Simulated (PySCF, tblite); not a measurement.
# C6H7BBrF: geometry, infrared bands and NMR shifts

What infrared bands and NMR shifts should C6H7BBrF (`C=CC[C@H](Br)C#CBF`) show?

Programs: tblite 0.8.0 and PySCF 2.14.0, with density-fitted response routines of our own. Each step states its level of theory. These are calculated values for one molecule in the gas phase, unless marked as measured. Atoms count from 0, in the outputs and in this text.

## Step 1: The starting structure

16 atoms, charge 0, multiplicity 1; geometry from: force field or distance geometry start.

Bonds of the start (Å): C0–C1 1.32, C1–C2 1.50, C2–C3 1.50, C3–Br4 1.96, C3–C5 1.47, C5–C6 1.23, C6–B7 1.55, B7–F8 1.43, C0–H9 1.09, C0–H10 1.09, C1–H11 1.10, C2–H12 1.12, C2–H13 1.10, C3–H14 1.10, B7–H15 1.19.

## Step 2: Optimising the geometry with GFN2-xTB

Job settings and geometry (Å):

```
{"job": {"kind": "relax", "xc": "GFN2-xTB", "basis": "xTB"}, "charge": 0, "multiplicity": 1}
C     -2.587300     1.108900     0.058300
C     -1.403900     0.668800     0.447500
C     -1.117200    -0.802900     0.333200
C      0.042800    -1.089200    -0.566900
Br     0.296100    -3.026900    -0.637200
C      1.199600    -0.453400     0.076800
C      2.177000     0.072200     0.595800
B      3.410500     0.715300     1.276000
F      3.693700     2.097000     1.012800
H     -3.300900     0.377100    -0.328900
H     -2.875400     2.155900     0.116500
H     -0.645200     1.339200     0.864900
H     -2.018900    -1.235900    -0.164200
H     -1.058600    -1.278600     1.324700
H     -0.128900    -0.691800    -1.573900
H      4.309200     0.053200     1.688000
```

The run is started by

```console
OMP_NUM_THREADS=1 python probes_run.py task.json out
```

This one command runs all jobs of the session in turn.

Log:

```text
step      E/eV     max force
  0    -718.38181    3.116
  1    -718.65120    1.749
  2    -718.62256    4.396
  3    -718.80706    0.835
  4    -718.83329    0.414
  5    -718.85808    0.601
  6    -718.86835    0.323
  7    -718.88091    0.447
  8    -718.89517    0.337
  9    -718.90193    0.293
 10    -718.91246    0.272
 11    -718.92088    0.330
 12    -718.92644    0.162
 13    -718.92900    0.121
 14    -718.93100    0.114
 15    -718.93277    0.136
 16    -718.93426    0.098
 17    -718.93509    0.075
 18    -718.93553    0.058
 19    -718.93587    0.066
 20    -718.93616    0.046
 21    -718.93636    0.029
 22    -718.93649    0.024
 23    -718.93659    0.026
 24    -718.93669    0.023
 25    -718.93677    0.017
 26    -718.93681    0.016
 27    -718.93686    0.019
 28    -718.93692    0.022
 29    -718.93698    0.021
 30    -718.93705    0.022
 31    -718.93710    0.019
 32    -718.93716    0.020
 33    -718.93721    0.018
 34    -718.93725    0.013
 35    -718.93729    0.015
 36    -718.93732    0.015
 37    -718.93736    0.017
 38    -718.93741    0.017
 39    -718.93745    0.016
 40    -718.93749    0.017
 41    -718.93756    0.028
 42    -718.93765    0.031
 43    -718.93773    0.020
 44    -718.93780    0.018
 45    -718.93785    0.017
 46    -718.93790    0.024
 47    -718.93795    0.023
 48    -718.93800    0.016
 49    -718.93804    0.015
 50    -718.93807    0.017
 51    -718.93811    0.018
 52    -718.93815    0.017
 53    -718.93820    0.021
 54    -718.93825    0.021
 55    -718.93831    0.020
 56    -718.93837    0.020
 57    -718.93843    0.019
 58    -718.93851    0.025
 59    -718.93860    0.027
 60    -718.93869    0.031
 61    -718.93877    0.027
 62    -718.93885    0.024
 63    -718.93891    0.017
 64    -718.93894    0.013
 65    -718.93896    0.011
 66    -718.93897    0.012
 67    -718.93900    0.015
 68    -718.93902    0.014
 69    -718.93904    0.013
 70    -718.93906    0.012
 71    -718.93908    0.013
 72    -718.93912    0.017
 73    -718.93915    0.014
 74    -718.93918    0.014
 75    -718.93921    0.016
 76    -718.93925    0.019
 77    -718.93933    0.027
 78    -718.93947    0.034
 79    -718.93962    0.031
 80    -718.93973    0.020
 81    -718.93979    0.017
 82    -718.93982    0.029
 83    -718.93986    0.029
 84    -718.93993    0.020
 85    -718.94000    0.015
 86    -718.94002    0.012
 87    -718.94004    0.013
 88    -718.94006    0.015
 89    -718.94008    0.011
 90    -718.94010    0.007
```

Step by step: (not every step is listed) (the energy doesn't fall at every step)

| step | energy from step 0 (eV) | largest force (eV/Å) |
| --- | --- | --- |
| 0 | 0.0000 | 3.1162 |
| 1 | -0.2694 | 1.7489 |
| 2 | -0.2408 | 4.3955 |
| 3 | -0.4253 | 0.8354 |
| 4 | -0.4515 | 0.4139 |
| 5 | -0.4763 | 0.6014 |
| 6 | -0.4865 | 0.3232 |
| 7 | -0.4991 | 0.4466 |
| 8 | -0.5134 | 0.3367 |
| 15 | -0.5510 | 0.1365 |
| 22 | -0.5547 | 0.0245 |
| 29 | -0.5552 | 0.0210 |
| 36 | -0.5555 | 0.0154 |
| 43 | -0.5559 | 0.0204 |
| 50 | -0.5563 | 0.0167 |
| 57 | -0.5566 | 0.0188 |
| 64 | -0.5571 | 0.0132 |
| 71 | -0.5573 | 0.0134 |
| 78 | -0.5577 | 0.0339 |
| 85 | -0.5582 | 0.0149 |
| 86 | -0.5582 | 0.0119 |
| 87 | -0.5582 | 0.0127 |
| 88 | -0.5583 | 0.0149 |
| 89 | -0.5583 | 0.0114 |
| 90 | -0.5583 | 0.0075 |

Distances of close pairs at the start and the end, largest changes first:

| bond | before (Å) | after (Å) | change (Å) |
| --- | --- | --- | --- |
| B7–F8 | 1.435 | 1.316 | -0.119 |
| C3–Br4 | 1.955 | 2.002 | +0.046 |
| C6–B7 | 1.548 | 1.510 | -0.038 |
| C2–C3 | 1.496 | 1.531 | +0.035 |
| C3–C5 | 1.469 | 1.435 | -0.034 |
| C2–H12 | 1.117 | 1.092 | -0.025 |
| B7–H15 | 1.190 | 1.174 | -0.016 |
| C5–C6 | 1.225 | 1.209 | -0.016 |

The final coordinates are the input of the step that follows.

## Step 3: Harmonic vibrations with GFN2-xTB

Job settings and geometry (Å):

```
{"job": {"kind": "ir", "xc": "GFN2-xTB", "basis": "xTB"}, "charge": 0, "multiplicity": 1}
C     -2.642365     1.138495    -0.033006
C     -1.517172     0.642075     0.444676
C     -1.165266    -0.814004     0.404527
C      0.066248    -1.028246    -0.479756
Br     0.385815    -2.991986    -0.700284
C      1.245959    -0.420177     0.065282
C      2.245934     0.050162     0.555619
B      3.491429     0.668103     1.145540
F      3.543762     1.972619     1.310897
H     -3.398071     0.510017    -0.476013
H     -2.862832     2.190996     0.009311
H     -0.768625     1.286693     0.885879
H     -1.999725    -1.392755     0.003420
H     -0.943264    -1.173289     1.413657
H     -0.115926    -0.666989    -1.495627
H      4.426498     0.037232     1.469434
```

Log:

```text
mode    cm-1     km/mol
  1      21.3      2.32
  2      42.0      0.33
  3      60.1      0.20
  4      77.3      1.88
  5     116.7      0.58
  6     132.0      0.35
  7     167.7      1.40
  8     241.9      2.15
  9     264.3      1.34
 10     377.5      6.11
 11     402.0      0.89
 12     465.4     15.78
 13     511.4      1.67
 14     584.4      3.35
 15     680.2      2.81
 16     714.2    111.00
 17     744.3     21.17
 18     902.9     12.23
 19     910.9      1.70
 20     961.5      4.51
 21    1002.7      2.90
 22    1024.6     16.61
 23    1036.0     35.07
 24    1099.8     20.53
 25    1133.9     31.04
 26    1150.6     27.36
 27    1181.8      2.93
 28    1260.6    108.81
 29    1271.8     15.31
 30    1304.2    162.84
 31    1309.4    231.66
 32    1411.7      2.60
 33    1465.5      1.28
 34    1716.1      8.16
 35    2294.4    128.30
 36    2619.7    115.39
 37    2933.2      2.33
 38    2964.9     17.51
 39    2990.2     22.91
 40    3066.5     19.98
 41    3099.6     20.90
 42    3132.9     35.51
```

Which atoms move in the most intense modes:

| cm⁻¹ | km/mol | atoms |
| --- | --- | --- |
| 714 | 111.0 | H15 53 %, B7 39 % |
| 1036 | 35.1 | H15 46 %, B7 11 %, C2 11 %, F8 11 % |
| 1261 | 108.8 | H14 26 %, H12 18 %, B7 18 %, C3 15 % |
| 1304 | 162.8 | B7 24 %, H13 15 %, H11 14 %, C2 10 % |
| 1309 | 231.7 | H12 25 %, B7 23 %, H11 11 %, C3 10 % |
| 2294 | 128.3 | C5 51 %, C6 48 % |
| 2620 | 115.4 | H15 92 % |
| 3133 | 35.5 | H10 74 %, H9 15 % |

## Step 4: Shielding tensors: PBE0/pcSseg-1

The job, as its differences from that of step 3:

```diff
@@ -1,2 +1,2 @@
-{"job": {"kind": "ir", "xc": "GFN2-xTB", "basis": "xTB"}, "charge": 0, "multiplicity": 1}
+{"job": {"kind": "nmr", "xc": "PBE0", "basis": "pcSseg-1"}, "charge": 0, "multiplicity": 1}
 C     -2.642365     1.138495    -0.033006
```

With the program's defaults for keys left out, this is: GIAO PBE0/pcSseg-1 NMR shielding, non-relativistic, gas phase.

Log:

```text
coarse grid: 66200 points
cycle   1  E = -2930.5639201878  dE = -1.211e-01  |g| = 8.846e-01  |ddm| = 4.159e+00
cycle   2  E = -2930.4909989425  dE =  7.292e-02  |g| = 9.202e-01  |ddm| = 1.189e+00
cycle   3  E = -2930.6151047021  dE = -1.241e-01  |g| = 3.532e-01  |ddm| = 8.722e-01
cycle   4  E = -2930.6386758576  dE = -2.357e-02  |g| = 1.470e-01  |ddm| = 3.668e-01
cycle   5  E = -2930.6436892769  dE = -5.013e-03  |g| = 3.159e-02  |ddm| = 1.242e-01
cycle   6  E = -2930.6438514364  dE = -1.622e-04  |g| = 6.866e-03  |ddm| = 2.510e-02
cycle   7  E = -2930.6438626352  dE = -1.120e-05  |g| = 1.230e-03  |ddm| = 9.556e-03
cycle   8  E = -2930.6438629649  dE = -3.297e-07  |g| = 6.814e-04  |ddm| = 2.351e-03
final grid: 140744 points
cycle   9  E = -2930.6438796731  dE =  1.901e-07  |g| = 1.151e-03  |ddm| = 2.755e-03
cycle  10  E = -2930.6438789648  dE =  7.083e-07  |g| = 2.027e-03  |ddm| = 2.371e-03
cycle  11  E = -2930.6438800050  dE = -1.040e-06  |g| = 1.600e-04  |ddm| = 1.506e-03
cycle  12  E = -2930.6438800108  dE = -5.783e-09  |g| = 3.661e-05  |ddm| = 1.376e-04
cycle  13  E = -2930.6438800112  dE = -3.611e-10  |g| = 4.042e-06  |ddm| = 3.567e-05
converged SCF energy = -2930.6438800112

GIAO shielding tensors (ppm)
atom      isotropic    diamagn.    paramagn.     s11        s22        s33       span
  0 C       60.725     252.623    -191.899    -52.096     76.731    157.539    209.635
  1 C       43.626     256.459    -212.833    -78.259     50.307    158.831    237.090
  2 C      136.208     247.309    -111.101    110.560    134.713    163.351     52.790
  3 C      135.980     238.591    -102.611    109.155    135.754    163.030     53.875
  4 Br    1844.494    3122.226   -1277.732   1026.507   1508.809   2998.165   1971.658
  5 C       67.177     267.728    -200.550    -24.647    -12.448    238.627    263.274
  6 C       84.342     257.680    -173.338      8.308     11.762    232.956    224.649
  7 B       61.270     194.238    -132.968     21.018     66.656     96.136     75.118
  8 F      181.439     469.713    -288.274    -37.111     82.586    498.842    535.953
  9 H       26.151      30.019      -3.868     22.467     25.353     30.633      8.166
 10 H       26.199      29.238      -3.038     23.308     25.030     30.260      6.952
 11 H       25.387      32.563      -7.176     22.612     23.749     29.799      7.188
 12 H       29.041      31.002      -1.961     23.884     29.641     33.598      9.714
 13 H       28.687      29.548      -0.861     25.488     29.241     31.331      5.843
 14 H       27.286      27.769      -0.483     22.702     26.621     32.536      9.834
 15 H       26.751      28.134      -1.383     24.559     25.894     29.801      5.242
```

Run time: 54 s. Hardware: 1 thread of Intel Xeon Platinum 8259CL at 2.50GHz, shared host; peak memory 0.88 GiB.

Shifts follow as δ = σ(reference) − σ, with reference shieldings (ppm) from runs at the same level and on the same kind of geometry: ¹H TMS 31.72, ¹³C TMS 186.9, ¹⁹F CFCl3 170.9, ¹¹B BF3·OEt2 100.1, ⁷⁹Br HBr 2622. The references are single molecules in the gas phase, so shifts against H2O, NH3, PH3, H3PO4 or CFCl3 are not on the usual liquid scales and can be off by tens of ppm.

| atoms | environment | σ (ppm) | δ (ppm) | δ scaled to CDCl3 |
| --- | --- | --- | --- | --- |
| C1 | alkene CH | 43.6 | 143.3 | 137.9 |
| C0 | terminal =CH2 carbon | 60.7 | 126.2 | 121.3 |
| C5 | alkyne carbon | 67.2 | 119.7 | 115.0 |
| C6 | alkyne carbon | 84.3 | 102.6 | 98.2 |
| C3 | propargylic sp3 CH bonded to Br | 136.0 | 50.9 | 33.0 |
| C2 | allylic sp3 CH2 | 136.2 | 50.7 | 47.6 |
| H11 | hydrogen on an alkene CH | 25.39 | 6.33 | 6.07 |
| H9 | hydrogen on a terminal =CH2 carbon | 26.15 | 5.57 | 5.35 |
| H10 | hydrogen on a terminal =CH2 carbon | 26.20 | 5.52 | 5.31 |
| H15 | hydrogen on a boron bonded to C, F | 26.75 | 4.97 | – |
| H14 | hydrogen on a propargylic sp3 CH bonded to Br | 27.29 | 4.43 | 4.28 |
| H13 | hydrogen on an allylic sp3 CH2 | 28.69 | 3.03 | 2.96 |
| H12 | hydrogen on an allylic sp3 CH2 | 29.04 | 2.68 | 2.63 |
| Br4 | bromine bonded to C | 1844 | 778 | – |
| B7 | boron bonded to C, F, H | 61.3 | 38.8 | – |
| F8 | fluorine bonded to B | 181.4 | -10.5 | – |

The scaled column applies a straight-line fit of computed shieldings to shifts measured in CDCl3, with any fitted terms for Cl, Br or S neighbours, and one for carbons that bear F (root-mean-square error 0.16 ppm for H, 1.9 ppm for C).

The run also stored atomic charges by several schemes (e):

| atoms | Mulliken | IAO | Hirshfeld | ESP fit |
| --- | --- | --- | --- | --- |
| C0 | -0.13 | -0.31 | -0.09 | -0.51 |
| C1 | -0.25 | -0.14 | -0.04 | -0.08 |
| C2 | -0.11 | -0.25 | -0.07 | 0.03 |
| C3 | -0.36 | -0.13 | 0.02 | -0.47 |
| Br4 | -0.10 | -0.07 | -0.05 | -0.07 |
| C5 | 0.24 | 0.02 | -0.01 | 0.19 |
| C6 | -0.26 | -0.18 | -0.12 | -0.40 |
| B7 | 0.46 | 0.40 | 0.24 | 0.68 |
| F8 | -0.28 | -0.29 | -0.12 | -0.28 |

Mayer bond orders: C0–C1 1.98, C1–C2 1.03, C2–C3 0.98, C3–Br4 1.06, C3–C5 0.89, C5–C6 2.45, C6–B7 1.10, B7–F8 1.16.

## Step 5: Outcome

| quantity | value |
| --- | --- |
| strongest single infrared mode (GFN2-xTB) | 1309 cm⁻¹, 232 km/mol |
| zero-point energy (GFN2-xTB) | 69.8 kcal/mol |
| ¹³C shifts against TMS (PBE0/pcSseg-1) | 143.3, 126.2, 119.7, 102.6, 50.9, 50.7 ppm |
| ¹H shifts against TMS (PBE0/pcSseg-1) | 6.33, 5.57, 5.52, 4.97, 4.43, 3.03, 2.68 ppm |
| ⁷⁹Br shifts against HBr (PBE0/pcSseg-1) | 778 ppm |
| ¹¹B shifts against BF3·OEt2 (PBE0/pcSseg-1) | 38.8 ppm |
| ¹⁹F shifts against CFCl3 (PBE0/pcSseg-1) | -10.5 ppm |

Over 90 steps the energy fell by 0.558 eV; of the close pairs, B7–F8 changed most, 1.435 to 1.316 Å. No mode is imaginary among the 42: a minimum at this level. The strongest single mode, at 1309 cm⁻¹, is spread over many atoms; the largest shares are those of H12, B7. Unscaled tight-binding wavenumbers are off by several per cent, some by more. Its intensities can rank the bands wrongly. C3 stands next to heavy halogen, whose spin-orbit shielding this run leaves out, so the computed shift lies too far downfield, most of all for carbon beside Br or I. The most deshielded carbon is C1 (alkene CH), at 143.3 ppm: as expected for a trigonal carbon in a double bond. The most deshielded hydrogen is H11 (hydrogen on an alkene CH), at 6.33 ppm: attached to an sp2 carbon and in the plane of the double bond. At PBE0/pcSseg-1: The largest span, 1972 ppm, is at Br4, where the paramagnetic term is -1278 ppm. Spin-orbit coupling is left out, which matters for shieldings and couplings at and beside the heavy atoms.
